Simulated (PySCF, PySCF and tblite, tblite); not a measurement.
# C₈H₁₁N: telling isomers apart by computed NMR, part 3 of 4

PySCF and tblite. Atoms count from 0. The steps go on from the part before.

## (11) Averages, isomer C: properties at PBE0/pcSseg-1

Job settings and geometry (Å):

```
{"job": {"study": "conf", "smiles": "C[C@@H]1CC[C@@H]2[C@@H](C#N)[C@@H]21", "search": {"seed": 157, "n_embed": 60, "ff_keep": 14, "window": 2.5, "nmax": 3, "temps": [250, 298.15, 350], "t_ref": 298.15, "order": 0.0005}, "level": {"nmr": {"xc": "PBE0", "basis": "pcSseg-1"}}, "kind": "conf"}, "charge": 0, "multiplicity": 1}
C     -1.341067     1.437271     1.045378
C     -0.762588     0.826997    -0.225891
C     -1.298004    -0.587363    -0.517261
C     -0.181767    -1.318183    -1.278061
C      1.096242    -0.646142    -0.827106
C      1.263532    -0.486305     0.669278
C      2.577400    -0.378059     1.188286
N      3.641575    -0.284974     1.602406
C      0.743320     0.652410    -0.184153
H     -0.940830     2.436372     1.202190
H     -1.091496     0.830662     1.913395
H     -2.423976     1.507112     0.973368
H     -0.996106     1.485516    -1.070115
H     -2.222489    -0.555467    -1.091535
H     -1.515898    -1.099484     0.421053
H     -0.184717    -2.390686    -1.078549
H     -0.292794    -1.174977    -2.354772
H      1.983020    -0.770117    -1.432314
H      0.579829    -1.006879     1.327354
H      1.361666     1.532972    -0.285986
```

Output:

```text
conformer  sym    E(xTB)   E(DFT)   G(298.15 K)  weight  dipole/D
    1     C1      0.000    0.000    0.000   1.0000    4.889

mean shielding (ppm) by class
class atoms           250 K   298.15 K      350 K
  0 C  0            167.228    167.228    167.228
  1 C  1            148.058    148.058    148.058
  2 C  2            155.664    155.664    155.664
  3 C  3            155.276    155.276    155.276
  4 C  4            154.931    154.931    154.931
  5 C  5            184.679    184.679    184.679
  6 C  6             60.791     60.791     60.791
  7 N  7            -22.936    -22.936    -22.936
  8 C  8            149.202    149.202    149.202
  9 H  9,10,11       30.599     30.599     30.599
 10 H  12            29.371     29.371     29.371
 11 H  13            30.021     30.021     30.021
 12 H  14            31.085     31.085     31.085
 13 H  15            29.776     29.776     29.776
 14 H  16             29.72      29.72      29.72
 15 H  17            29.975     29.975     29.975
 16 H  18              31.0       31.0       31.0
 17 H  19            30.013     30.013     30.013
```

The search (ETKDG and KDG, MMFF94s, GFN2-xTB) embedded 60 structures, kept 2 distinct ones after the force field and 1 after xTB; 1 was carried on (window 2.5 kcal/mol at the search's own energies). Energies: PBE0/pcSseg-1 with D3(BJ).

The conformers at 298 K:

| no. | group | mirror pair | ΔE xTB | ΔE DFT | ΔG | weight (%) | μ (D) | A, B, C (GHz) |
| --- | --- | --- | --- | --- | --- | --- | --- | --- |
| 1 | C1 | no | 0.00 | 0.00 | 0.00 | 100.0 | 4.89 | 2.89, 1.23, 0.97 |

Energies in kcal/mol. ΔG holds xTB vibrations and rotation, symmetry numbers and mirror pairs.

Shifts against references run at the same level (15N NH3 267.7, 1H TMS 31.72, 13C TMS 186.9 ppm of shielding), by class of atoms, at 298 K:

| atoms | environment | average |
| --- | --- | --- |
| C6 | nitrile carbon | 126.1 |
| C1 | sp3 CH in a ring | 38.9 |
| C8 | three-membered-ring carbon | 37.7 |
| C4 | three-membered-ring carbon | 32.0 |
| C3 | sp3 CH2 in a ring | 31.6 |
| C2 | sp3 CH2 in a ring | 31.3 |
| C0 | methyl carbon | 19.7 |
| C5 | three-membered-ring carbon | 2.2 |
| H12 | hydrogen on an sp3 CH in a ring | 2.35 |
| H16 | hydrogen on an sp3 CH2 in a ring | 2.00 |
| H15 | hydrogen on an sp3 CH2 in a ring | 1.94 |
| H17 | hydrogen on a three-membered-ring carbon | 1.74 |
| H19 | hydrogen on a three-membered-ring carbon | 1.70 |
| H13 | hydrogen on an sp3 CH2 in a ring | 1.70 |
| H9, H10, H11 | hydrogen on a methyl carbon | 1.12 |
| H18 | hydrogen on a three-membered-ring carbon | 0.72 |
| H14 | hydrogen on an sp3 CH2 in a ring | 0.63 |
| N7 | nitrile nitrogen | 290.7 |

Effective distances for nuclear Overhauser effects, ⟨r⁻⁶⟩^(−1/6) over all pairs of two classes (Å): H13···H14 1.76; H15···H16 1.77; H14···H18 2.29; H12···H13 2.38; H14···H15 2.38; H13···H16 2.39; H12···H19 2.49; H16···H17 2.49.

## (12) GFN2-xTB relaxation, isomer D, conformer 1

Job settings and geometry (Å):

```
{"job": {"xc": "GFN2-xTB", "basis": "xTB", "kind": "relax"}, "charge": 0, "multiplicity": 1}
C     -1.952100     1.105900     0.219300
C     -1.023500    -0.088300     0.183400
C     -0.444200    -0.326100    -1.219300
C      0.921300     0.362300    -1.245400
C      1.368000     0.413100     0.203200
C      1.391500    -0.769800     1.136200
C      1.348300    -2.116900     0.654300
N      1.321300    -3.210800     0.282300
C      0.194700     0.142800     1.072900
H     -2.343700     1.278400     1.238000
H     -1.455900     2.023200    -0.102500
H     -2.823400     0.941200    -0.436900
H     -1.572800    -0.977400     0.541300
H     -0.329600    -1.398000    -1.404000
H     -1.107600     0.062700    -2.016500
H      1.631300    -0.188000    -1.852600
H      0.830500     1.376800    -1.627100
H      2.013000     1.251000     0.410000
H      2.024200    -0.650100     2.024200
H      0.003600     0.778900     1.936200
```

Output:

```text
step      E/eV     max force
  0    -697.00181    1.328
  1    -697.03080    3.156
  2    -697.05018    1.774
  3    -697.08704    0.555
  4    -697.10285    0.348
  5    -697.12570    0.697
  6    -697.13260    0.404
  7    -697.13803    0.248
  8    -697.14243    0.351
  9    -697.14592    0.290
 10    -697.14832    0.138
 11    -697.15053    0.204
 12    -697.15310    0.294
 13    -697.15578    0.284
 14    -697.15799    0.138
 15    -697.15960    0.122
 16    -697.16098    0.160
 17    -697.16252    0.190
 18    -697.16457    0.148
 19    -697.16709    0.133
 20    -697.16914    0.103
 21    -697.17013    0.087
 22    -697.17054    0.051
 23    -697.17082    0.046
 24    -697.17111    0.069
 25    -697.17134    0.058
 26    -697.17148    0.033
 27    -697.17148    0.033
 28    -697.17151    0.078
 29    -697.17161    0.023
 30    -697.17165    0.014
 31    -697.17169    0.021
 32    -697.17175    0.023
 33    -697.17180    0.025
 34    -697.17186    0.022
 35    -697.17190    0.015
 36    -697.17194    0.015
 37    -697.17197    0.010
 38    -697.17198    0.009
 39    -697.17199    0.008
 40    -697.17201    0.010
 41    -697.17202    0.011
 42    -697.17203    0.010
 43    -697.17204    0.009
 44    -697.17205    0.010
 45    -697.17205    0.008
 46    -697.17206    0.008
 47    -697.17207    0.007
 48    -697.17208    0.007
 49    -697.17209    0.007
 50    -697.17209    0.008
 51    -697.17210    0.007
 52    -697.17211    0.005
 53    -697.17211    0.006
 54    -697.17212    0.008
 55    -697.17212    0.008
 56    -697.17213    0.005
 57    -697.17213    0.004
 58    -697.17213    0.004
 59    -697.17214    0.003
```

Gain 0.170 eV; displacement 0.09 Å root mean square.

**GFN2-xTB relaxation, isomer D, conformer 2**

Job settings and geometry (Å):

```
{"job": {"xc": "GFN2-xTB", "basis": "xTB", "kind": "relax"}, "charge": 0, "multiplicity": 1}
C     -1.879200     1.382000    -0.172600
C     -0.619600     0.619800     0.135100
C     -0.899300    -0.817800     0.636300
C      0.359000    -1.598600     0.290500
C      0.862900    -0.972900    -0.961100
C      1.759100     0.242000    -1.009300
C      2.507900     0.656200     0.147700
N      3.116100     0.990100     1.089400
C      0.265700     0.398400    -1.071100
H     -2.517500     1.483900     0.725500
H     -1.651800     2.387600    -0.538700
H     -2.481300     0.881700    -0.946200
H     -0.065400     1.162000     0.927600
H     -1.150000    -0.852400     1.695800
H     -1.757000    -1.232400     0.079700
H      1.092400    -1.525500     1.118500
H      0.131800    -2.663400     0.157800
H      0.812800    -1.627200    -1.831600
H      2.296200     0.409500    -1.933600
H     -0.187900     0.687700    -2.006900
```

Output:

```text
step      E/eV     max force
  0    -696.86189    2.989
  1    -696.78164    8.390
  2    -696.96433    1.067
  3    -696.98701    0.527
  4    -697.00050    0.369
  5    -697.03342    0.936
  6    -697.04417    0.504
  7    -697.04998    0.171
  8    -697.05378    0.341
  9    -697.05828    0.423
 10    -697.06173    0.274
 11    -697.06422    0.150
 12    -697.06606    0.224
 13    -697.06797    0.266
 14    -697.06981    0.199
 15    -697.07149    0.110
 16    -697.07328    0.222
 17    -697.07560    0.283
 18    -697.07867    0.308
 19    -697.08217    0.213
 20    -697.08498    0.115
 21    -697.08653    0.095
 22    -697.08747    0.093
 23    -697.08830    0.074
 24    -697.08900    0.064
 25    -697.08954    0.078
 26    -697.08997    0.078
 27    -697.09038    0.073
 28    -697.09078    0.053
 29    -697.09112    0.054
 30    -697.09140    0.064
 31    -697.09166    0.070
 32    -697.09195    0.053
 33    -697.09221    0.046
 34    -697.09243    0.059
 35    -697.09260    0.058
 36    -697.09276    0.052
 37    -697.09294    0.033
 38    -697.09294    0.033
 39    -697.09304    0.024
 40    -697.09325    0.041
 41    -697.09327    0.114
 42    -697.09341    0.040
 43    -697.09363    0.066
 44    -697.09376    0.063
 45    -697.09389    0.035
 46    -697.09406    0.038
 47    -697.09426    0.076
 48    -697.09444    0.068
 49    -697.09458    0.030
 50    -697.09472    0.030
 51    -697.09489    0.070
 52    -697.09506    0.075
 53    -697.09521    0.041
 54    -697.09536    0.039
 55    -697.09555    0.065
 56    -697.09580    0.099
 57    -697.09605    0.086
 58    -697.09623    0.040
 59    -697.09635    0.036
 60    -697.09646    0.060
 61    -697.09659    0.063
 62    -697.09670    0.037
 63    -697.09681    0.026
 64    -697.09692    0.047
 65    -697.09705    0.064
 66    -697.09717    0.049
 67    -697.09726    0.022
 68    -697.09735    0.030
 69    -697.09745    0.057
 70    -697.09758    0.063
 71    -697.09771    0.040
 72    -697.09781    0.021
 73    -697.09789    0.033
 74    -697.09799    0.047
 75    -697.09812    0.041
 76    -697.09824    0.026
 77    -697.09834    0.022
 78    -697.09842    0.031
 79    -697.09848    0.026
 80    -697.09851    0.015
 81    -697.09854    0.009
 82    -697.09855    0.017
 83    -697.09856    0.017
 84    -697.09857    0.009
 85    -697.09858    0.005
 86    -697.09858    0.006
 87    -697.09859    0.006
 88    -697.09859    0.004
```

Gain 0.237 eV; displacement 0.17 Å root mean square.

## (13) Shieldings, isomer D, conformer 1: PBE0/pcSseg-1

Job settings and geometry (Å):

```
{"job": {"xc": "PBE0", "basis": "pcSseg-1", "kind": "nmr", "pop": false}, "charge": 0, "multiplicity": 1}
C     -1.970934     1.095261     0.208367
C     -1.012193    -0.093834     0.223252
C     -0.416546    -0.368292    -1.171497
C      0.940499     0.351382    -1.223411
C      1.364024     0.503974     0.219682
C      1.355432    -0.739655     1.085745
C      1.260283    -2.043561     0.542094
N      1.217370    -3.116155     0.140795
C      0.187591     0.226007     1.094095
H     -2.353032     1.293561     1.207685
H     -1.462215     1.987275    -0.150147
H     -2.815825     0.890741    -0.444701
H     -1.547068    -0.975079     0.591729
H     -0.276559    -1.438850    -1.312514
H     -1.082688    -0.015939    -1.957952
H      1.668211    -0.208278    -1.812583
H      0.839353     1.344093    -1.666959
H      2.095939     1.264885     0.452593
H      1.999084    -0.717363     1.960624
H      0.004127     0.770507     2.010067
```

Output:

```text
coarse grid: 16576 points
cycle   1  E = -365.5848792061  dE =  1.423e+00  |g| = 5.002e-01  |ddm| = 4.080e+00
cycle   2  E = -365.4690388059  dE =  1.158e-01  |g| = 8.958e-01  |ddm| = 1.259e+00
cycle   3  E = -365.6438427513  dE = -1.748e-01  |g| = 1.779e-01  |ddm| = 8.228e-01
cycle   4  E = -365.6507010523  dE = -6.858e-03  |g| = 4.881e-02  |ddm| = 1.874e-01
cycle   5  E = -365.6512072367  dE = -5.062e-04  |g| = 1.228e-02  |ddm| = 6.012e-02
cycle   6  E = -365.6512407798  dE = -3.354e-05  |g| = 3.517e-03  |ddm| = 1.574e-02
cycle   7  E = -365.6512436708  dE = -2.891e-06  |g| = 6.070e-04  |ddm| = 3.509e-03
final grid: 159752 points
cycle   8  E = -365.7057619227  dE = -6.928e-05  |g| = 8.782e-03  |ddm| = 4.850e-02
cycle   9  E = -365.7057537893  dE =  8.133e-06  |g| = 1.064e-02  |ddm| = 1.944e-02
cycle  10  E = -365.7057818979  dE = -2.811e-05  |g| = 8.716e-04  |ddm| = 1.099e-02
cycle  11  E = -365.7057820602  dE = -1.623e-07  |g| = 2.886e-04  |ddm| = 1.178e-03
cycle  12  E = -365.7057820788  dE = -1.861e-08  |g| = 8.839e-05  |ddm| = 3.225e-04
cycle  13  E = -365.7057820797  dE = -9.051e-10  |g| = 6.040e-05  |ddm| = 1.122e-04
cycle  14  E = -365.7057820805  dE = -7.574e-10  |g| = 1.108e-05  |ddm| = 4.784e-05
converged SCF energy = -365.7057820805

GIAO shielding tensors (ppm)
atom      isotropic    diamagn.    paramagn.     s11        s22        s33       span
  0 C      163.212     246.695     -83.483    140.760    162.193    186.684     45.924
  1 C      149.082     243.872     -94.790    124.981    157.584    164.681     39.701
  2 C      154.717     249.272     -94.555    127.671    159.695    176.785     49.114
  3 C      158.952     245.213     -86.260    130.589    165.795    180.474     49.885
  4 C      157.874     252.128     -94.255    122.364    151.645    199.612     77.249
  5 C      179.955     257.179     -77.224    160.235    165.399    214.231     53.996
  6 C       61.704     259.560    -197.856    -54.132    -53.477    292.721    346.853
  7 N      -33.615     340.600    -374.215   -210.244   -192.345    301.744    511.988
  8 C      151.245     249.244     -98.000    118.697    138.195    196.842     78.145
  9 H       30.512      29.441       1.071     25.417     28.039     38.080     12.663
 10 H       30.765      30.635       0.131     26.104     30.006     36.186     10.081
 11 H       30.590      29.448       1.142     25.849     27.650     38.269     12.420
 12 H       29.340      31.749      -2.409     24.580     27.927     35.513     10.933
 13 H       29.412      33.026      -3.614     25.176     27.337     35.722     10.546
 14 H       30.513      31.723      -1.210     25.692     28.337     37.511     11.818
 15 H       29.663      29.553       0.110     25.478     26.367     37.144     11.666
 16 H       29.627      30.260      -0.633     24.664     26.935     37.280     12.615
 17 H       30.033      31.878      -1.844     23.527     26.242     40.331     16.805
 18 H       30.445      29.810       0.635     22.459     27.582     41.293     18.834
 19 H       30.341      32.693      -2.352     23.473     28.010     39.540     16.068
```

Run time: 35 s. Hardware: 1 thread of INTEL XEON PLATINUM 8581C at 2.10GHz, shared host; peak memory 1 GiB.

Key values: HOMO -8.21 eV, LUMO 0.58 eV; dipole 4.27 D.

## (14) Shieldings, isomer D, conformer 2: PBE0/pcSseg-1

Job settings and geometry (Å):

```
{"job": {"xc": "PBE0", "basis": "pcSseg-1", "kind": "nmr", "pop": false}, "charge": 0, "multiplicity": 1}
C     -1.911159     1.355632    -0.203095
C     -0.596036     0.652460     0.108803
C     -0.806194    -0.745202     0.722703
C      0.367066    -1.614920     0.245230
C      0.803038    -0.986686    -1.066823
C      1.719190     0.217320    -0.976224
C      2.336974     0.550893     0.254172
N      2.840587     0.820950     1.247154
C      0.223650     0.386561    -1.147901
H     -2.496256     1.477793     0.705170
H     -1.727217     2.340628    -0.626613
H     -2.495817     0.775634    -0.914641
H     -0.021694     1.275109     0.803193
H     -0.869429    -0.706130     1.808669
H     -1.742253    -1.159332     0.342553
H      1.180482    -1.599278     0.973502
H      0.063642    -2.651418     0.101839
H      0.905296    -1.624729    -1.932984
H      2.347529     0.431691    -1.835018
H     -0.126544     0.813703    -2.076845
```

Output:

```text
coarse grid: 16576 points
cycle   1  E = -365.5828250954  dE =  1.410e+00  |g| = 4.962e-01  |ddm| = 4.077e+00
cycle   2  E = -365.4701516888  dE =  1.127e-01  |g| = 8.857e-01  |ddm| = 1.240e+00
cycle   3  E = -365.6408378690  dE = -1.707e-01  |g| = 1.770e-01  |ddm| = 8.115e-01
cycle   4  E = -365.6476977338  dE = -6.860e-03  |g| = 4.608e-02  |ddm| = 1.858e-01
cycle   5  E = -365.6481463947  dE = -4.487e-04  |g| = 1.274e-02  |ddm| = 5.983e-02
cycle   6  E = -365.6481833196  dE = -3.692e-05  |g| = 3.285e-03  |ddm| = 1.629e-02
cycle   7  E = -365.6481858172  dE = -2.498e-06  |g| = 5.697e-04  |ddm| = 3.178e-03
final grid: 159752 points
cycle   8  E = -365.7029314629  dE = -6.439e-05  |g| = 8.740e-03  |ddm| = 4.984e-02
cycle   9  E = -365.7029245856  dE =  6.877e-06  |g| = 1.032e-02  |ddm| = 2.009e-02
cycle  10  E = -365.7029513639  dE = -2.678e-05  |g| = 8.938e-04  |ddm| = 1.124e-02
cycle  11  E = -365.7029515373  dE = -1.734e-07  |g| = 2.831e-04  |ddm| = 1.258e-03
cycle  12  E = -365.7029515536  dE = -1.633e-08  |g| = 1.143e-04  |ddm| = 3.023e-04
cycle  13  E = -365.7029515555  dE = -1.902e-09  |g| = 7.023e-05  |ddm| = 1.246e-04
cycle  14  E = -365.7029515566  dE = -1.037e-09  |g| = 7.532e-06  |ddm| = 5.671e-05
cycle  15  E = -365.7029515566  dE = -8.868e-12  |g| = 2.071e-06  |ddm| = 8.360e-06
converged SCF energy = -365.7029515566

GIAO shielding tensors (ppm)
atom      isotropic    diamagn.    paramagn.     s11        s22        s33       span
  0 C      164.074     244.987     -80.913    150.688    155.691    185.842     35.154
  1 C      148.114     245.577     -97.463    121.474    154.430    168.437     46.963
  2 C      142.004     246.497    -104.494     99.044    155.844    171.122     72.078
  3 C      156.567     246.984     -90.417    127.115    164.325    178.261     51.147
  4 C      156.246     253.634     -97.388    112.605    155.978    200.155     87.551
  5 C      171.083     258.115     -87.031    147.740    156.798    208.713     60.974
  6 C       63.644     259.947    -196.303    -53.570    -45.852    290.354    343.924
  7 N      -35.884     340.639    -376.523   -217.142   -193.233    302.723    519.864
  8 C      150.021     249.007     -98.986    109.329    141.279    199.454     90.125
  9 H       30.431      28.965       1.466     25.622     27.772     37.899     12.277
 10 H       30.266      29.144       1.122     25.171     27.883     37.743     12.571
 11 H       30.761      30.228       0.533     26.728     29.154     36.401      9.673
 12 H       29.534      32.625      -3.091     24.854     29.831     33.918      9.064
 13 H       29.738      30.962      -1.223     24.898     27.534     36.782     11.884
 14 H       30.101      31.945      -1.843     24.431     30.224     35.649     11.218
 15 H       29.833      30.480      -0.647     25.332     28.216     35.949     10.617
 16 H       29.616      30.113      -0.497     24.473     26.957     37.417     12.944
 17 H       29.911      32.433      -2.522     23.461     26.250     40.022     16.562
 18 H       30.177      29.953       0.225     22.453     27.012     41.066     18.613
 19 H       30.372      33.194      -2.822     23.661     28.234     39.222     15.561
```

It took 34 s on 1 thread of INTEL XEON PLATINUM 8581C at 2.10GHz, shared host; peak memory 1.1 GiB.

This run: HOMO -8.29 eV, LUMO 0.60 eV; dipole 4.19 D.

[end of part 3 of 4]

Hardware used for the timed runs behind this: one thread of Intel Xeon Platinum 8581C. The machines were shared with other jobs.
